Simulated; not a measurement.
# k/2H: the cell at several levels of theory, part 2 of 2


Plane waves.

## (3) r2SCAN+rVV10: cell and atoms

Start: the result of step 2.

Contents of input.yaml:

```yaml
crystal:
  lattice:
    - [3.2786479463, 0.0, 0.0]
    - [0.0, 12.7587273425, 0.0]
    - [0.0, 0.0, 5.6802891781]
  atoms:
    - { symbol: W, position: [0.5, 0.5, 0.5843676889] }
    - { symbol: W, position: [0.0, 0.0, 0.4156323111] }
    - { symbol: Se, position: [0.0, 0.6314877453, 0.416244905] }
    - { symbol: Se, position: [0.5, 0.1314877453, 0.583755095] }
    - { symbol: Se, position: [0.0, 0.3685122547, 0.416244905] }
    - { symbol: Se, position: [0.5, 0.8685122547, 0.583755095] }
    - { symbol: Mo, position: [0.0, 0.5, 0.0823786726] }
    - { symbol: Mo, position: [0.5, 0.0, 0.9176213274] }
    - { symbol: Se, position: [0.5, 0.6316256472, 0.9169834009] }
    - { symbol: Se, position: [0.0, 0.1316256472, 0.0830165991] }
    - { symbol: Se, position: [0.5, 0.3683743528, 0.9169834009] }
    - { symbol: Se, position: [0.0, 0.8683743528, 0.0830165991] }
kpoints:
  mp_grid: { grid: [8, 2, 4] }
hamiltonian:
  xc: r2scan
  dispersion: rvv10
scf:
  occupations: { method: fermi_dirac, width: 0.02 }
relax:
  f_tol: 0.005
  cell: {}
```

Output:

```text
Engine: dft, x86_64-unknown-linux-gnu
Pseudopotentials: kind: paw
Pseudopotential: W, paw, valence charge 14, recommended cutoff 500 eV (meta_gga), W.paw
Pseudopotential: Se, paw, valence charge 16, recommended cutoff 500 eV (meta_gga), Se.paw
Pseudopotential: Mo, paw, valence charge 14, recommended cutoff 500 eV (meta_gga), Mo.paw
Functional definition: r2SCAN+rVV10
  parameter k0 = 0.174
  parameter k1 = 0.065
  parameter a1 = 4.9479
  exchange = r2scan_x(k0 = k0, k1 = k1, a1 = a1)
  correlation = r2scan_c + rvv10(11.95, 0.0093)
Crystal: 12 atoms, lattice volume = 237.614 Å³
Basis set: ecut = 500 eV, 5961 PW (Γ), exchange–correlation on 108×432×192 points (64 copies of the dense FFT grid, shifted against one another)
Bands: 111, of which v1, the nominal top of the filled ones, is band 92 counted from 1 (91 counted from 0)
Symmetry: 8 space group operations
Space group: Pmmn (ITA 59), of the structure as read, at distance tolerance 6.2e-5 Å
k-points: 30 of 64
Non-local potential: W, projectors of the file, l = 0: 3, l = 1: 2, l = 2: 2, l = 3: 1
Non-local potential: Se, projectors of the file, l = 0: 2, l = 1: 2, l = 2: 3, l = 3: 1
Non-local potential: Mo, projectors of the file, l = 0: 3, l = 1: 2, l = 2: 2, l = 3: 1
PAW form: soft (Blöchl's): semilocal exchange-correlation on the pseudo side does not see the compensation charge
rVV10 density: all electrons in the spheres
PAW frozen core: W, regenerated for the run's functional (the file was generated under x = pbe(κ = 0.804, μ = 0.2195149727645171), c = pbe(β = 0.06672455060314922))
PAW frozen core: Se, regenerated for the run's functional (the file was generated under x = pbe(κ = 0.804, μ = 0.2195149727645171), c = pbe(β = 0.06672455060314922))
PAW frozen core: Mo, regenerated for the run's functional (the file was generated under x = pbe(κ = 0.804, μ = 0.2195149727645171), c = pbe(β = 0.06672455060314922))
PAW one-centre angular grid: W, 590 points (default); XC on 160 Gauss nodes
PAW one-centre angular grid: Se, 590 points (default); XC on 160 Gauss nodes
PAW one-centre angular grid: Mo, 590 points (default); XC on 160 Gauss nodes
Initial density: superposition of atomic densities (neutral atoms: chi_scale 0, normalization atom), corrected by the library's trained network
Initial wavefunctions: pseudopotential atomic-orbital guess
Functional: x = r2scan, c = r2scan + rvv10(b = 11.95, C = 0.0093); τ floored in thin density (d = 2e-4 eV/Å³)
SCF iter   1: F=—  HF=-74543.910702 eV  |F-HF|=—  |Δ(HF+E_count)|=         —  Δρ=1.27e-2  dr2=9.17e-1  dr2_τ=1.81e-1  ethr=1.77e-3  ⟨swp⟩=6.0  Hψ=11215  notcnv=0  defer=68
preconditioner: auto → Resta (q_TF=auto, 2.614 Å⁻¹)  ε∞=6.0  [insulator: Δε(μ)=0.906 eV  Ē_g=9.152 eV  σ=0.020 eV  W_gap=1.00  n_scr=72 (ndim 8)  ℏωp=20.4 eV  f_vac=0.033  D(μ)=0.00/eV (n_scr^D=0)  ε∞_Penn≈6.0]
SCF iter   2: F=—  HF=-74544.059819 eV  |F-HF|=—  |Δ(HF+E_count)|=   1.49e-1  Δρ=8.38e-3  dr2=3.56e-1  dr2_τ=7.67e-2  ethr=4.98e-4  ⟨swp⟩=2.1  Hψ=4660  notcnv=0  defer=377
SCF iter   3: F=—  HF=-74544.032987 eV  |F-HF|=—  |Δ(HF+E_count)|=   2.68e-2  Δρ=3.30e-3  dr2=1.42e-2  dr2_τ=2.49e-3  ethr=1.93e-4  ⟨swp⟩=2.2  Hψ=3851  notcnv=0  defer=227
automatic band count: iteration 3 solves 106 bands in place of 111: the levels show a gap, and the empty bands left out lie too high to hold charge; the band table lists the bands solved (type scf.n_extra_bands for more)
SCF iter   4: F=—  HF=-74544.043122 eV  |F-HF|=—  |Δ(HF+E_count)|=   1.01e-2  Δρ=1.35e-3  dr2=3.30e-3  dr2_τ=3.91e-4  ethr=7.71e-6  ⟨swp⟩=2.0  Hψ=3986  notcnv=0  defer=227
SCF iter   5: F=—  HF=-74544.044781 eV  |F-HF|=—  |Δ(HF+E_count)|=   1.66e-3  Δρ=2.00e-4  dr2=9.65e-5  dr2_τ=7.06e-6  ethr=1.79e-6  ⟨swp⟩=2.0  Hψ=4150  notcnv=0  defer=227
SCF iter   6: F=—  HF=-74544.045143 eV  |F-HF|=—  |Δ(HF+E_count)|=   3.62e-4  Δρ=7.98e-5  dr2=1.61e-5  dr2_τ=1.01e-6  ethr=5.24e-8  ⟨swp⟩=2.0  Hψ=5580  notcnv=0  defer=227
SCF iter   7: F=—  HF=-74544.045152 eV  |F-HF|=—  |Δ(HF+E_count)|=   8.83e-6  Δρ=2.42e-5  dr2=2.71e-6  dr2_τ=1.16e-7  ethr=8.74e-9  ⟨swp⟩=2.0  Hψ=5232  notcnv=0  defer=227
SCF iter   8: F=—  HF=-74544.045153 eV  |F-HF|=—  |Δ(HF+E_count)|=   7.17e-7  Δρ=1.08e-5  dr2=5.06e-7  dr2_τ=2.74e-8  ethr=1.47e-9  ⟨swp⟩=2.0  Hψ=4033  notcnv=0  defer=227
SCF iter   9: F=-74544.045153 eV  HF=-74544.045153 eV  |F-HF|=3.09e-8  |Δ(HF+E_count)|=   6.80e-8  Δρ=3.57e-6  dr2=5.03e-8  dr2_τ=1.14e-9  ethr=5.43e-11  ⟨swp⟩=4.0  Hψ=10803  notcnv=0
SCF 1 converged in 9 iterations: F = -74544.045153 eV  dr2 = 5.03e-8
relax step   1: F+E_penalty+E_count = -74544.04515284 eV  Δ(F+E_penalty+E_count) = +0.000e0 eV  max|allowed force component| = 2.832e-1 eV/Å  Δτ_max = 0.0000 Å  P = +0.976 GPa  Ω = 237.614 Å³  (9 SCF iters, dr2 threshold 1.00e-7 eV, accepted)
[... 18 lines left out ...]
relax step   2: F+E_penalty+E_count = -74543.65425988 eV  Δ(F+E_penalty+E_count) = +3.909e-1 eV  max|allowed force component| = 9.646e-1 eV/Å  Δτ_max = 0.1719 Å  P = -0.397 GPa  Ω = 267.068 Å³  energy of the carried Pulay correction = -5.218e-3 eV  (9 SCF iters, dr2 threshold 1.20e-6 eV, rejected (line search))
[... 19 lines left out ...]
relax step   3: F+E_penalty+E_count = -74544.12251229 eV  Δ(F+E_penalty+E_count) = -7.736e-2 eV  max|allowed force component| = 1.037e-2 eV/Å  Δτ_max = 0.0582 Å  P = -0.009 GPa  Ω = 247.207 Å³  energy of the carried Pulay correction = -1.769e-3 eV  (12 SCF iters, accepted)
[... 14 lines left out ...]
relax step   4: F+E_penalty+E_count = -74544.12302726 eV  Δ(F+E_penalty+E_count) = -5.150e-4 eV  max|allowed force component| = 4.339e-3 eV/Å  Δτ_max = 0.0047 Å  P = +0.040 GPa  Ω = 247.733 Å³  energy of the carried Pulay correction = -1.864e-3 eV  (8 SCF iters, dr2 threshold 4.39e-8 eV, accepted)
[... 13 lines left out ...]
relax step   5: F+E_penalty+E_count = -74544.12302622 eV  Δ(F+E_penalty+E_count) = +1.037e-6 eV  max|allowed force component| = 2.452e-3 eV/Å  Δτ_max = 0.0013 Å  P = +0.016 GPa  Ω = 247.945 Å³  energy of the carried Pulay correction = -1.902e-3 eV  (7 SCF iters, dr2 threshold 1.20e-8 eV, accepted)
[... 12 lines left out ...]
relax step   6: F+E_penalty+E_count = -74544.12505551 eV  Δ(F+E_penalty+E_count) = -2.029e-3 eV  max|allowed force component| = 2.541e-3 eV/Å  Δτ_max = 0.0000 Å  P = +0.019 GPa  Ω = 247.945 Å³  stress off target by 2.58e-2 GPa  SCF on the basis re-selected at this cell (its energy is not comparable with the rows above)  (7 SCF iters)
basis re-selected at this cell: Δ(F+E_penalty+E_count) = -2.029e-3 eV, ΔP = +0.003 GPa vs the last step (what re-selecting the basis moved, of the pressure what is left beyond the Pulay correction that the steps carried, after the strain that the cell walked since its last selection, with what the two solves' SCF thresholds leave and, on support functions, any second-order correction that the steps lacked; it is no measure of the basis error at this ecutwfc). This SCF's stress stands 2.58e-2 GPa from its target on what of the cell is left free (relax.cell.stress_tol is 5.00e-2 GPa) and its largest allowed force component is 2.54e-3 eV/Å (relax.f_tol is 5.00e-3 eV/Å): within both
SCF converged after 7 iterations
Free energy (F): -74544.125056 eV
Harris-Foulkes:  -74544.125056 eV  (|F-HF|=2.91e-11)
Internal energy: -74544.125056 eV  (E = F + TS)
E sigma→0 (E₀):  -74544.125056 eV
Fermi energy:    12.635627 eV
--- Per-component energies (eV) ---
  E_band       = -3546.461980
  E_kinetic    = 2737.275970
  E_local      = -23901.811960  (includes V_loc(G=0)·N_el)
  E_nonlocal   = -4471.359484
  E_hartree    = 11384.932479
  E_xc         = -1625.854336
  E_vxc        = -1878.537895  (∫ρ·V_xc dr)
  E_paw        = -39022.761003  (= ΣΔE_a)
  E_vpaw       = 1096.178552  (= ΣTr[D̂ρ^β])
  E_aug_tail   = -0.001732  (compensation charges beyond the density's cutoff)
  E_vtau       = 101.929662  (kinetic-family band-sum trace: ∫τ·v_τ [+ j·A + Jᵃ·Aᵃ] dr)
  E_ewald      = -19628.808523
  E_core_change = -15.736467  (= ΣΔE_core)
  E_smearing   = -0.000000  (= −TS)
  E_closure    = -0.000000  (closes the sum)
  Σ components = -74544.125056   (vs F -74544.125056, Δ=0.00e0)
--- Forces (eV/Å), atoms counted from 1 ---
  atom   1  W     -0.00000000    -0.00000000    -0.00066276
  atom   2  W      0.00000000     0.00000000     0.00066276
  atom   3  Se    -0.00000000     0.00167143     0.00024171
  atom   4  Se     0.00000000     0.00167143    -0.00024171
  atom   5  Se    -0.00000000    -0.00167143     0.00024171
  atom   6  Se     0.00000000    -0.00167143    -0.00024171
  atom   7  Mo    -0.00000000     0.00000000     0.00115040
  atom   8  Mo     0.00000000    -0.00000000    -0.00115040
  atom   9  Se    -0.00000000     0.00254101    -0.00048570
  atom  10  Se     0.00000000     0.00254101     0.00048570
  atom  11  Se    -0.00000000    -0.00254101    -0.00048570
  atom  12  Se     0.00000000    -0.00254101     0.00048570
  max |Σ_I F_I| component: 4.34e-19 eV/Å
--- Stress (GPa, compression-positive) ---
        0.016099      -0.000000      -0.000000
       -0.000000       0.025801      -0.000000
       -0.000000      -0.000000       0.016031
  P = ⅓ Tr σ = 0.0193 GPa (0.193 kbar)
--- Band table (eV; the first three rows and the last of 30) ---
  k-point 0: bands = ["-64.0897", "-64.0897", "-51.0324", "-51.0324", "-36.5378", "-36.5378", "-36.5375", "-36.5375", "-36.5362", "-36.5361", "-36.5355", "-36.5355", "-36.5206", "-36.5205", "-36.5202", "-36.5202", "-36.5176", "-36.5176", "-36.5172", "-36.5172", "-36.5064", "-36.5064", "-36.5063", "-36.5063", "-36.5034", "-36.5031", "-36.5017", "-36.5014", "-36.4890", "-36.4888", "-36.4884", "-36.4881", "-36.4871", "-36.4868", "-36.4862", "-36.4860", "-36.4848", "-36.4848", "-36.4844", "-36.4844", "-36.4703", "-36.4701", "-36.4676", "-36.4674", "-27.7429", "-27.7429", "-27.7049", "-27.7049", "-27.6360", "-27.6360", "-24.4278", "-24.4278", "-24.4106", "-24.4106", "-24.3211", "-24.3211", "-3.5156", "-3.2908", "-2.3492", "-1.9831", "-1.4755", "-1.3788", "-1.2433", "-1.1501", "5.0661", "5.3042", "5.6825", "6.2174", "6.4901", "6.6554", "7.2150", "7.8415", "8.6180", "8.6451", "8.7284", "9.3352", "9.3357", "9.3503", "9.3506", "9.5019", "9.6957", "10.4277", "10.4307", "10.4712", "10.4745", "10.7213", "10.7885", "10.9055", "10.9280", "11.0008", "11.0834", "12.1140", "13.9767", "14.0201", "14.3088", "14.5551", "14.7381", "14.7697", "14.8229", "14.8245", "14.9612", "14.9963", "15.1193", "15.1658", "15.3403", "16.0121", "16.4280", "16.4679", "16.7959", "17.0528", "17.6992"]
[... 3 lines left out ...]
--- Relaxed structure (5 steps of the walk, 4 accepted, 1 SCFs on fresh bases) ---
  F+E_penalty+E_count = -74544.12505551 eV   max|allowed force component| = 2.541e-3 eV/Å   (the final SCF, on the basis selected at the relaxed cell)
  cell:  # Å, volume = 247.9452 Å³
    - [3.303057275629544, 1.682138249377452e-33, 2.548694317238564e-34]
    - [6.545973714688485e-33, 13.117034093178289, 2.5182913161316176e-17]
    - [4.415637477891776e-34, 1.1211637749069353e-17, 5.722739008987329]
  atoms:
    - { symbol: W, position: [0.5, 0.5, 0.5845136123421587] }
    - { symbol: W, position: [1.8356746972489394e-36, -6.025788612667915e-20, 0.41548638765784135] }
    - { symbol: Se, position: [1.83567469724895e-36, 0.6264605112391287, 0.41675281171073797] }
    - { symbol: Se, position: [0.5, 0.12646051123912874, 0.583247188289262] }
    - { symbol: Se, position: [1.8356746972488645e-36, 0.37353948876087123, 0.41675281171073797] }
    - { symbol: Se, position: [0.5, 0.8735394887608712, 0.583247188289262] }
    - { symbol: Mo, position: [1.8356746972488872e-36, 0.5, 0.0821962114911442] }
    - { symbol: Mo, position: [0.5, -5.2142185080799153e-20, 0.9178037885088559] }
    - { symbol: Se, position: [0.5, 0.6267369159075545, 0.9164492587499422] }
    - { symbol: Se, position: [1.8356746972489033e-36, 0.12673691590755448, 0.0835507412500578] }
    - { symbol: Se, position: [0.5, 0.3732630840924456, 0.9164492587499422] }
    - { symbol: Se, position: [3.854916864222786e-35, 0.8732630840924455, 0.0835507412500578] }
```

It took 50 s on 1 × NVIDIA H100 80GB HBM3 with 2 threads of AMD EPYC 7R13 (Zen 3), shared host; peak host memory 1.4 GiB.

The steps:

```
step  energy change (meV/atom)  largest force (eV/Å)  pressure (GPa)  volume (Å³/atom)
   1                       0.0                0.2832            0.98            19.801
  2*                      32.6                0.9646           -0.40            22.256
   3                      -6.4                0.0104           -0.01            20.601
   4                      -6.5                0.0043            0.04            20.644
   5                      -6.5                0.0025            0.02            20.662
   6                      -6.7                0.0025            0.02            20.662
```

A star marks a trial step that the optimiser took back.

Step 6 solves the same cell on a plane-wave basis chosen anew, so the energy can jump there without a move.

The table lists every geometry solved, with passes on a fresh basis, whose energies don't compare exactly with the rows above.

|  | before | after | change |
| --- | --- | --- | --- |
| a (Å) | 3.279 | 3.303 | +0.74 % |
| b (Å) | 12.759 | 13.117 | +2.81 % |
| c (Å) | 5.680 | 5.723 | +0.75 % |
| volume (Å³/atom) | 19.801 | 20.662 | +4.35 % |
| shortest distance (Å) | 2.528 | 2.524 | -0.14 % |
| space group | Pmmn | Pmmn | same |

## (4) All levels compared

The summary covers parts 1 to 2.

| level | a (Å) | b (Å) | c (Å) | volume (Å³/atom) | space group | SCF geometries |
| --- | --- | --- | --- | --- | --- | --- |
| PBE-D3(BJ) | 3.279 | 12.759 | 5.680 | 19.801 | Pmmn | 7 |
| r2SCAN+rVV10 | 3.303 | 13.117 | 5.723 | 20.662 | Pmmn | 6 |

**Reading.** From the start to the first minimum the volume moved by -6.4 %. The volume runs from PBE-D3(BJ) (least) to r2SCAN+rVV10 (most), a spread of 4.3 %, or 1.4 % in length if all axes shared it alike.
